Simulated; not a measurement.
# Os2O: one candidate structure

Where does Os2O go from the start given, 2H molybdenite type (P6_3/mmc, No. 194)?

Method: DFT PBE, scalar-relativistic, plane waves, PAW.

1 further run of the same task is left out (it didn't finish).

**1. The structure to begin with**

The structure is hexagonal, space group P6_3/mmc (No. 194). Conventional cell: a = 2.671 Å, b = 2.671 Å, c = 10.390 Å, α = 90.00°, β = 90.00°, γ = 120.00°. Around Os (site symmetry 3m) lie 3 O at 2.00 Å. Around O (site symmetry -6m2) lie 6 Os at 2.00 Å.

Coordinates:

```xyz
6
Lattice="2.6712 0.0000 0.0000 -1.3356 2.3133 0.0000 0.0000 0.0000 10.3897" Properties=species:S:1:pos:R:3 pbc="T T T"
Os    0.0000    1.5422    6.5196
Os    1.3356    0.7711    1.3247
Os    0.0000    1.5422    9.0650
Os    1.3356    0.7711    3.8702
O     0.0000    1.5422    2.5974
O     1.3356    0.7711    7.7923
```

**2. Quick check of gap, pressure and forces**

Input file input.yaml:

```yaml
crystal:
  lattice:
    - [2.6711621111, 0.0, 0.0]
    - [-1.3355810556, 2.3132942459, 0.0]
    - [0.0, 0.0, 10.3897252502]
  atoms:
    - { symbol: Os, position: [0.3333333333, 0.6666666667, 0.6275], spin: 1.0 }
    - { symbol: Os, position: [0.6666666667, 0.3333333333, 0.1275], spin: 1.0 }
    - { symbol: Os, position: [0.3333333333, 0.6666666667, 0.8725], spin: 1.0 }
    - { symbol: Os, position: [0.6666666667, 0.3333333333, 0.3725], spin: 1.0 }
    - { symbol: O, position: [0.3333333333, 0.6666666667, 0.25] }
    - { symbol: O, position: [0.6666666667, 0.3333333333, 0.75] }
basis:
  ecutwfc: 420
kpoints:
  mp_grid: { grid: [6, 6, 2] }
hamiltonian:
  xc: pbe
scf:
  occupations: { method: gaussian, width: 0.1 }
  lower_state_search: "off"
output:
  forces: true
  stress: true
  eigenvalues: true
  populations: true
magnetization:
  spin_polarized: true
```

The run is started by

```console
dft run input.yaml --threads 1 --pin off --max-ram 2560MiB --backend cpu --events-out ev --progress --plain --runs-dir out
```

Output, shortened:

```text
[...]
SCF converged after 17 iterations
Magnetization: -0.0000 μB (38.0000 up, 38.0000 down)
Absolute magnetization: 0.0000 μB (∫|ρ↑−ρ↓|, with the PAW one-centre terms)
Spin contamination: 0.0000 ħ² per cell (⟨S²⟩ above its minimum at these occupations)
Per-site moments (μB) at R_I (Å): [(-1.1166968722757248e-6, 0.8248184320205144), (-1.1166968723715638e-6, 0.8248184320205144), (-1.1166968722821953e-6, 0.8248184320205149), (-1.11669687236974e-6, 0.8248184320205144), (3.292226292306941e-7, 0.8248184320205144), (3.292226291301866e-7, [...]
Free energy (F): -46657.086192 eV
[...]
E sigma→0 (E₀):  -46657.067075 eV
Entropy (-TS):   -0.038233 eV (-6.372 meV/atom)
[...]
  atom   4  Os     0.00000000     0.00000000     8.79935103
  atom   5  O     -0.00000000     0.00000000     0.00000000
  atom   6  O      0.00000000    -0.00000000     0.00000000
[...]
--- Stress (GPa, compression-positive) ---
       86.437154       0.000000       0.000000
        0.000000      86.437154       0.000000
        0.000000       0.000000      83.121411
  P = ⅓ Tr σ = 85.3319 GPa (853.319 kbar)
--- Band table (eV; the first three rows and the last of 28) ---
[...]
--- Löwdin populations: 6 sites ---
  site symbol       q [e]    m [muB]
     0     Os     15.5626    -0.0000
     1     Os     15.5626    -0.0000
     2     Os     15.5626    -0.0000
     3     Os     15.5626    -0.0000
     4      O      6.5840     0.0000
     5      O      6.5840     0.0000
  spilling = 0.007649 (of n_electrons = 76.000000)
```

It took 5.5 s on 1 thread of Intel Xeon 6975P-C (Granite Rapids), shared host; peak memory 0.42 GiB.

By site:

```tsv
atom	Löwdin electrons
Os1	15.56
Os2	15.56
Os3	15.56
Os4	15.56
O5	6.58
O6	6.58
```

The Löwdin counts miss 0.58 of the 76 electrons, which the atomic orbitals do not span, so they are no charges.

Read-out: pressure 85.3 GPa, largest force 8.80 eV/Å, gap on this mesh none (metal). With stress or forces this large, a rough relaxation on a coarse mesh goes ahead of the careful one.

(Part 1 of 3 ends here.)
